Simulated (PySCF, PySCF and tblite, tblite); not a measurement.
# C₅H₉FO₃: a path driven as rotation about a bond, and NMR exchange, part 2 of 2

PySCF and tblite. Atoms count from 0.

## 9. Barriers, rates and exchange

What the job is given:

```
{"job": {"smiles": "CO[C@@H](OC=O)[C@@H](C)F", "charge": 0, "mult": 1, "motion": "rotation", "what": "ester", "atoms": [4, 3], "drives": [{"terms": [["t", [5, 4, 3, 2], 0.5], ["t", [13, 4, 3, 2], 0.5]], "by": 180, "n": 12}], "study": "path", "level": {"kind": "nmr", "xc": "BHandHLYP", "basis": "pcSseg-1"}, "fields": [500, 600, 800], "first": 0, "seed": 554, "kind": "path"}, "charge": 0, "multiplicity": 1}
C      1.694072    -1.327703     0.642765
O      0.379976    -1.138599     0.145079
C      0.008159     0.181043    -0.021038
O      0.692900     0.772338    -1.137732
C      1.666208     1.636344    -0.890841
O      2.072389     1.981859     0.176680
C     -1.494633     0.224903    -0.329606
C     -2.320364    -0.444609     0.752889
F     -1.858436     1.550990    -0.434382
H      1.788638    -2.394797     0.828845
H      1.842980    -0.769969     1.572517
H      2.447167    -1.015521    -0.086595
H      0.238284     0.789081     0.871825
H      2.057884     1.997994    -1.856069
H     -1.666846    -0.223958    -1.314189
H     -2.027117    -1.486106     0.830932
H     -2.155045     0.051019     1.706422
H     -3.374976    -0.377992     0.500110
```

Output:

```text
stationary points (kcal/mol above the start)
  n  kind          group   xTB      DFT    lowest mode
  0  minimum      C1       0.00     0.00      41.8
  1  saddle       C1      14.57    10.60    -210.9
  2  minimum      C1       5.19     4.06      25.2

GFN2-xTB energies: T/K, barrier G, reaction G (kcal/mol), k forward, k back (1/s)
 150.00    13.70     4.74   3.41e-08      0.271
 200.00    13.71     4.68    0.00436        571
 250.00    13.73     4.63        5.2   5.75e+04
 298.15    13.76     4.57        514   1.14e+06
 350.00    13.79     4.50   1.78e+04   1.15e+07
 400.00    13.84     4.44   2.29e+05   6.08e+07
 500.00    13.95     4.30   8.33e+06   6.33e+08

BHandHLYP/pcSseg-1 + D3(BJ) energies: T/K, barrier G, reaction G (kcal/mol), k forward, k back (1/s)
 150.00     9.73     3.60     0.0209   3.72e+03
 200.00     9.74     3.55       95.5   7.25e+05
 250.00     9.76     3.49   1.54e+04   1.75e+07
 298.15     9.78     3.43   4.19e+05   1.38e+08
 350.00     9.82     3.37   5.38e+06   6.83e+08
 400.00     9.87     3.30   3.39e+07   2.17e+09
 500.00     9.98     3.17   4.54e+08    1.1e+10
```

Barriers by level (kcal/mol; entropies in cal/(mol K)). Zero-point and thermal terms come from xTB in every row. ΔG‡ leaves symmetry out; the rate counts one path; effective ΔG‡, where given, is the barrier that would give that rate by Eyring's equation alone:

| level | ΔE‡ | with zero-point | ΔH‡ | ΔS‡ | ΔG‡ (298 K) | ΔE of reaction | k at 298 K (1/s) | effective ΔG‡ |
| --- | --- | --- | --- | --- | --- | --- | --- | --- |
| GFN2-xTB | 14.57 | 13.73 | 13.50 | -0.9 | 13.76 | 5.19 | 5.1e+02 | 13.76 |
| BHandHLYP/pcSseg-1 + D3(BJ) | 10.60 | 9.75 | 9.52 | -0.9 | 9.78 | 4.06 | 4.2e+05 | 9.78 |

Sites that the driver pairs across this motion, and where their lines would merge (no couplings; faster rotations or exchange between molecules can average them sooner):

| nucleus | sites: shielding (ppm) | proton frequency (MHz) | spread (Hz) | coalescence (K) | lines at 298 K |
| --- | --- | --- | --- | --- | --- |
| ¹⁷O | O5: -102.3; O5 (end): -130.2 | 800 | 3034 | not given | – |
| ¹⁹F | F8: 403.4; F8 (end): 406.0 | 800 | 1944 | not given | – |
| ¹³C | C2: 87.4; C2 (end): 79.7 | 800 | 1530 | not given | – |
| ¹H | H12: 25.92; H12 (end): 27.38 | 800 | 1170 | not given | – |
| ¹³C | C4: 16.8; C4 (end): 21.3 | 800 | 913 | not given | – |
| ¹⁷O | O1: 280.9; O1 (end): 285.3 | 800 | 477 | not given | – |
| ¹³C | C6: 95.5; C6 (end): 93.6 | 800 | 385 | not given | – |
| ¹³C | C0: 127.8; C0 (end): 129.7 | 800 | 366 | not given | – |

A dash: the driver gave no coalescence for this row (it judged the minor form too scarce).

Rows that set an atom against itself at the end compare its shielding in the two forms.

Lines of quadrupolar nuclei are broad, so their coalescence could hardly be seen.

## 10. Shieldings, start: BHandHLYP/STO-3G

What the job is given:

```
{"job": {"kind": "nmr", "xc": "BHandHLYP", "basis": "STO-3G", "pop": false}, "charge": 0, "multiplicity": 1}
C      1.694072    -1.327703     0.642765
O      0.379976    -1.138599     0.145079
C      0.008159     0.181043    -0.021038
O      0.692900     0.772338    -1.137732
C      1.666208     1.636344    -0.890841
O      2.072389     1.981859     0.176680
C     -1.494633     0.224903    -0.329606
C     -2.320364    -0.444609     0.752889
F     -1.858436     1.550990    -0.434382
H      1.788638    -2.394797     0.828845
H      1.842980    -0.769969     1.572517
H      2.447167    -1.015521    -0.086595
H      0.238284     0.789081     0.871825
H      2.057884     1.997994    -1.856069
H     -1.666846    -0.223958    -1.314189
H     -2.027117    -1.486106     0.830932
H     -2.155045     0.051019     1.706422
H     -3.374976    -0.377992     0.500110
```

Output:

```text
coarse grid: 15360 points
cycle   1  E = -514.0233762305  dE =  1.884e+00  |g| = 9.054e-01  |ddm| = 5.377e+00
cycle   2  E = -514.0403749643  dE = -1.700e-02  |g| = 1.014e+00  |ddm| = 2.196e+00
cycle   3  E = -514.2917031763  dE = -2.513e-01  |g| = 2.169e-01  |ddm| = 1.229e+00
cycle   4  E = -514.3052267725  dE = -1.352e-02  |g| = 4.667e-02  |ddm| = 3.154e-01
cycle   5  E = -514.3058847138  dE = -6.579e-04  |g| = 7.563e-03  |ddm| = 6.782e-02
cycle   6  E = -514.3059042177  dE = -1.950e-05  |g| = 2.348e-03  |ddm| = 1.278e-02
cycle   7  E = -514.3059064502  dE = -2.232e-06  |g| = 7.490e-04  |ddm| = 4.519e-03
final grid: 149616 points
cycle   8  E = -514.2645339612  dE = -5.744e-06  |g| = 2.697e-03  |ddm| = 9.713e-03
cycle   9  E = -514.2645343443  dE = -3.831e-07  |g| = 2.634e-03  |ddm| = 6.287e-03
cycle  10  E = -514.2645361870  dE = -1.843e-06  |g| = 5.109e-04  |ddm| = 3.370e-03
cycle  11  E = -514.2645362693  dE = -8.226e-08  |g| = 1.184e-04  |ddm| = 7.514e-04
cycle  12  E = -514.2645362741  dE = -4.830e-09  |g| = 3.061e-05  |ddm| = 2.202e-04
cycle  13  E = -514.2645362744  dE = -3.292e-10  |g| = 6.067e-06  |ddm| = 5.015e-05
converged SCF energy = -514.2645362744

GIAO shielding tensors (ppm)
atom      isotropic    diamagn.    paramagn.     s11        s22        s33       span
  0 C      189.183     246.999     -57.816    162.782    172.026    232.742     69.961
  1 O      364.377     378.488     -14.111    329.459    366.720    396.954     67.495
  2 C      158.715     253.117     -94.402    129.229    164.351    182.564     53.335
  3 O      248.890     380.394    -131.503    106.229    282.923    357.518    251.289
  4 C      122.007     255.896    -133.889     25.429    158.575    182.016    156.587
  5 O      -49.869     386.479    -436.348   -419.414   -182.087    451.895    871.310
  6 C      175.636     247.978     -72.342    152.280    167.071    207.557     55.277
  7 C      219.932     244.360     -24.428    212.251    214.748    232.798     20.547
  8 F      451.008     454.768      -3.760    425.127    456.206    471.690     46.563
  9 H       30.774      29.973       0.801     25.921     27.529     38.871     12.950
 10 H       31.485      32.094      -0.609     27.581     29.494     37.379      9.798
 11 H       31.484      31.660      -0.176     26.481     30.588     37.382     10.900
 12 H       29.417      36.086      -6.669     26.231     29.456     32.564      6.332
 13 H       24.988      28.878      -3.889     22.683     23.414     28.868      6.185
 14 H       30.170      31.712      -1.542     26.095     28.632     35.784      9.689
 15 H       31.852      30.742       1.110     25.454     31.281     38.821     13.366
 16 H       32.141      30.988       1.154     27.197     30.005     39.222     12.024
 17 H       31.897      28.819       3.078     26.259     28.317     41.113     14.854
```

Run time: 5.5 s. Hardware: 1 thread of Arm Neoverse V2, shared host; peak memory 0.48 GiB.

This run: HOMO -6.46 eV, LUMO 4.90 eV; dipole 1.27 D.

The input is unsound on purpose (minimal basis), so these values are not to be used.

## 11. Single-point energy, saddle of leg 1: BHandHLYP/STO-3G

What the job is given:

```
{"job": {"kind": "sp", "xc": "BHandHLYP", "basis": "STO-3G", "pop": false}, "charge": 0, "multiplicity": 1}
C      1.655159    -1.585699     0.723132
O      0.386708    -1.263864     0.171200
C      0.181084     0.077423    -0.032608
O      1.081290     0.526451    -1.053609
C      1.370989     1.848413    -1.157454
O      2.360451     2.335552    -0.717455
C     -1.281926     0.275204    -0.463306
C     -2.258486    -0.329323     0.527631
F     -1.509387     1.636119    -0.558828
H      1.663879    -2.666962     0.832655
H      1.782128    -1.108223     1.700369
H      2.460187    -1.270291     0.056741
H      0.384324     0.666634     0.883907
H      0.618872     2.413535    -1.737534
H     -1.415940    -0.134074    -1.470806
H     -2.084096    -1.398025     0.590979
H     -2.118910     0.118826     1.508475
H     -3.276324    -0.141696     0.196511
```

Output:

```text
coarse grid: 15360 points
cycle   1  E = -513.9889699507  dE =  1.864e+00  |g| = 9.306e-01  |ddm| = 5.374e+00
cycle   2  E = -514.0021777535  dE = -1.321e-02  |g| = 1.043e+00  |ddm| = 2.258e+00
cycle   3  E = -514.2780367085  dE = -2.759e-01  |g| = 1.670e-01  |ddm| = 1.231e+00
cycle   4  E = -514.2863426378  dE = -8.306e-03  |g| = 4.574e-02  |ddm| = 2.606e-01
cycle   5  E = -514.2869720237  dE = -6.294e-04  |g| = 6.371e-03  |ddm| = 6.567e-02
cycle   6  E = -514.2869876265  dE = -1.560e-05  |g| = 1.917e-03  |ddm| = 1.205e-02
cycle   7  E = -514.2869889924  dE = -1.366e-06  |g| = 6.587e-04  |ddm| = 3.656e-03
final grid: 149616 points
cycle   8  E = -514.2464961496  dE = -5.002e-06  |g| = 2.828e-03  |ddm| = 9.481e-03
cycle   9  E = -514.2464964365  dE = -2.869e-07  |g| = 2.796e-03  |ddm| = 6.589e-03
cycle  10  E = -514.2464985638  dE = -2.127e-06  |g| = 4.361e-04  |ddm| = 3.440e-03
cycle  11  E = -514.2464986223  dE = -5.841e-08  |g| = 7.260e-05  |ddm| = 5.932e-04
cycle  12  E = -514.2464986241  dE = -1.860e-09  |g| = 2.098e-05  |ddm| = 1.362e-04
cycle  13  E = -514.2464986243  dE = -1.615e-10  |g| = 4.101e-06  |ddm| = 3.506e-05
converged SCF energy = -514.2464986243
```

It took 2.8 s on 1 thread of Arm Neoverse V2, shared host; peak memory 0.48 GiB.

In short: HOMO -6.51 eV, LUMO 4.16 eV; dipole 1.68 D.

The input is unsound on purpose (minimal basis), so these values are not to be used.

## 12. Shieldings, end: BHandHLYP/STO-3G

What the job is given:

```
{"job": {"kind": "nmr", "xc": "BHandHLYP", "basis": "STO-3G", "pop": false}, "charge": 0, "multiplicity": 1}
C      1.657890    -1.433334     0.914369
O      0.371802    -1.208612     0.359038
C      0.111733     0.103443     0.034603
O      0.969564     0.524373    -1.018883
C      1.523193     1.733752    -0.989090
O      2.221361     2.151952    -1.853628
C     -1.348948     0.212105    -0.436184
C     -2.327566    -0.371454     0.564413
F     -1.610555     1.556520    -0.612430
H      1.695927    -2.493942     1.148372
H      1.793360    -0.845078     1.828673
H      2.445780    -1.184325     0.199562
H      0.267679     0.780591     0.901769
H      1.271177     2.306905    -0.069112
H     -1.440131    -0.256453    -1.421960
H     -2.113784    -1.426841     0.695305
H     -2.233845     0.137894     1.520515
H     -3.341961    -0.244682     0.196414
```

Output:

```text
coarse grid: 15360 points
cycle   1  E = -514.0043930279  dE =  1.912e+00  |g| = 9.267e-01  |ddm| = 5.377e+00
cycle   2  E = -513.9768400198  dE =  2.755e-02  |g| = 1.115e+00  |ddm| = 2.342e+00
cycle   3  E = -514.2854936768  dE = -3.087e-01  |g| = 1.994e-01  |ddm| = 1.354e+00
cycle   4  E = -514.2971648341  dE = -1.167e-02  |g| = 5.028e-02  |ddm| = 3.093e-01
cycle   5  E = -514.2979270362  dE = -7.622e-04  |g| = 8.614e-03  |ddm| = 7.409e-02
cycle   6  E = -514.2979530591  dE = -2.602e-05  |g| = 2.604e-03  |ddm| = 1.504e-02
cycle   7  E = -514.2979558126  dE = -2.754e-06  |g| = 8.018e-04  |ddm| = 5.113e-03
final grid: 149616 points
cycle   8  E = -514.2575397519  dE = -5.842e-06  |g| = 2.665e-03  |ddm| = 9.717e-03
cycle   9  E = -514.2575400813  dE = -3.294e-07  |g| = 2.682e-03  |ddm| = 6.351e-03
cycle  10  E = -514.2575420077  dE = -1.926e-06  |g| = 4.460e-04  |ddm| = 3.410e-03
cycle  11  E = -514.2575420744  dE = -6.670e-08  |g| = 1.370e-04  |ddm| = 7.150e-04
cycle  12  E = -514.2575420807  dE = -6.342e-09  |g| = 3.143e-05  |ddm| = 2.616e-04
cycle  13  E = -514.2575420811  dE = -3.304e-10  |g| = 6.001e-06  |ddm| = 5.081e-05
converged SCF energy = -514.2575420811

GIAO shielding tensors (ppm)
atom      isotropic    diamagn.    paramagn.     s11        s22        s33       span
  0 C      189.794     246.361     -56.567    163.952    172.161    233.268     69.316
  1 O      366.048     378.031     -11.983    330.072    366.146    401.928     71.856
  2 C      153.123     252.552     -99.429    129.171    157.056    173.141     43.970
  3 O      248.966     380.503    -131.537     69.681    313.215    364.001    294.320
  4 C      125.287     257.594    -132.307     31.958    149.474    194.428    162.469
  5 O      -62.822     382.219    -445.041   -470.891   -152.637    435.062    905.953
  6 C      175.071     248.322     -73.251    152.256    166.813    206.145     53.889
  7 C      220.232     244.333     -24.101    212.627    215.265    232.805     20.178
  8 F      450.587     455.458      -4.872    425.815    453.833    472.111     46.296
  9 H       30.634      29.589       1.045     25.837     27.430     38.635     12.798
 10 H       31.503      31.581      -0.077     27.511     29.331     37.669     10.158
 11 H       30.972      31.013      -0.041     25.523     30.131     37.263     11.740
 12 H       30.406      35.935      -5.529     27.944     29.961     33.312      5.368
 13 H       25.985      32.178      -6.193     24.495     25.631     27.831      3.336
 14 H       30.234      31.751      -1.516     26.143     28.774     35.786      9.643
 15 H       31.801      30.587       1.213     25.395     31.163     38.844     13.449
 16 H       32.150      30.992       1.158     27.207     30.012     39.232     12.025
 17 H       31.892      28.875       3.018     26.197     28.354     41.126     14.929
```

Wall time 5.4 s (1 thread of Arm Neoverse V2, shared host); peak memory 0.48 GiB.

In short: HOMO -6.46 eV, LUMO 4.96 eV; dipole 3.15 D.

The input is unsound on purpose (minimal basis), so these values are not to be used.

## 13. Second level: BHandHLYP/STO-3G + D3(BJ)

Changed since step 9:

```diff
@@ -1,2 +1,2 @@
-{"job": {"smiles": "CO[C@@H](OC=O)[C@@H](C)F", "charge": 0, "mult": 1, "motion": "rotation", "what": "ester", "atoms": [4, 3], "drives": [{"terms": [["t", [5, 4, 3, 2], 0.5], ["t", [13, 4, 3, 2], 0.5]], "by": 180, "n": 12}], "study": "path", "level": {"kind": "nmr", "xc": "BHandHLYP", "basis": "pcSseg-1"}, "fields": [500, 600, 800], "first": 0, "seed": 554, "kind": "path"}, "charge": 0, "multiplicity": 1}
+{"job": {"smiles": "CO[C@@H](OC=O)[C@@H](C)F", "charge": 0, "mult": 1, "motion": "rotation", "what": "ester", "atoms": [4, 3], "drives": [{"terms": [["t", [5, 4, 3, 2], 0.5], ["t", [13, 4, 3, 2], 0.5]], "by": 180, "n": 12}], "study": "path", "level": {"kind": "nmr", "xc": "BHandHLYP", "basis": "STO-3G", "bad": "minimal basis"}, "fields": [500, 600, 800], "first": 0, "seed": 554, "kind": "pathvar"}, "charge": 0, "multiplicity": 1}
 C      1.694072    -1.327703     0.642765
```

Output:

```text
stationary points (kcal/mol above the start)
  n  kind          group   xTB      DFT    lowest mode
  0  minimum      C1       0.00     0.00      41.8
  1  saddle       C1      14.57    11.54    -210.9
  2  minimum      C1       5.19     4.66      25.2

GFN2-xTB energies: T/K, barrier G, reaction G (kcal/mol), k forward, k back (1/s)
 150.00    13.70     4.74   3.41e-08      0.271
 200.00    13.71     4.68    0.00436        571
 250.00    13.73     4.63        5.2   5.75e+04
 298.15    13.76     4.57        514   1.14e+06
 350.00    13.79     4.50   1.78e+04   1.15e+07
 400.00    13.84     4.44   2.29e+05   6.08e+07
 500.00    13.95     4.30   8.33e+06   6.33e+08

BHandHLYP/pcSseg-1 + D3(BJ) energies: T/K, barrier G, reaction G (kcal/mol), k forward, k back (1/s)
 150.00     9.73     3.60     0.0209   3.72e+03
 200.00     9.74     3.55       95.5   7.25e+05
 250.00     9.76     3.49   1.54e+04   1.75e+07
 298.15     9.78     3.43   4.19e+05   1.38e+08
 350.00     9.82     3.37   5.38e+06   6.83e+08
 400.00     9.87     3.30   3.39e+07   2.17e+09
 500.00     9.98     3.17   4.54e+08    1.1e+10

BHandHLYP/STO-3G + D3(BJ) energies: T/K, barrier G, reaction G (kcal/mol), k forward, k back (1/s)
 150.00    10.67     4.20   0.000896   1.19e+03
 200.00    10.68     4.15       8.99   3.08e+05
 250.00    10.69     4.09   2.33e+03   8.81e+06
 298.15    10.72     4.03   8.59e+04   7.77e+07
 350.00    10.76     3.97   1.39e+06   4.18e+08
 400.00    10.80     3.90   1.04e+07   1.41e+09
 500.00    10.92     3.77   1.76e+08   7.83e+09
```

This level is unsound on purpose: minimal basis. Its values are not to be used.

Barriers by level (kcal/mol; entropies in cal/(mol K)). Zero-point and thermal terms come from xTB in every row. ΔG‡ leaves symmetry out; the rate counts one path; effective ΔG‡, where given, is the barrier that would give that rate by Eyring's equation alone:

| level | ΔE‡ | with zero-point | ΔH‡ | ΔS‡ | ΔG‡ (298 K) | ΔE of reaction | k at 298 K (1/s) | effective ΔG‡ |
| --- | --- | --- | --- | --- | --- | --- | --- | --- |
| GFN2-xTB | 14.57 | 13.73 | 13.50 | -0.9 | 13.76 | 5.19 | 5.1e+02 | 13.76 |
| BHandHLYP/pcSseg-1 + D3(BJ) | 10.60 | 9.75 | 9.52 | -0.9 | 9.78 | 4.06 | 4.2e+05 | 9.78 |
| BHandHLYP/STO-3G + D3(BJ) | 11.54 | 10.69 | 10.46 | -0.9 | 10.72 | 4.66 | 8.6e+04 | 10.72 |

## 14. What came out

What follows sums up all 2 parts.

```
                             quantity                              value
barrier (BHandHLYP/pcSseg-1 + D3(BJ))  ΔE‡ 10.6, ΔG‡(298 K) 9.8 kcal/mol
                   barrier (GFN2-xTB)                  ΔE‡ 14.6 kcal/mol
                        rate at 298 K                        4.2e+05 s⁻¹
                      end of the path        4.1 kcal/mol from the start
```

In words: The barrier is 10.6 kcal/mol at the DFT level (xTB: 14.6); with thermal terms and the count of paths the DFT value gives a rate of 4.2e+05 s⁻¹ at 298 K. An error of 1.4 kcal/mol changes that rate tenfold.
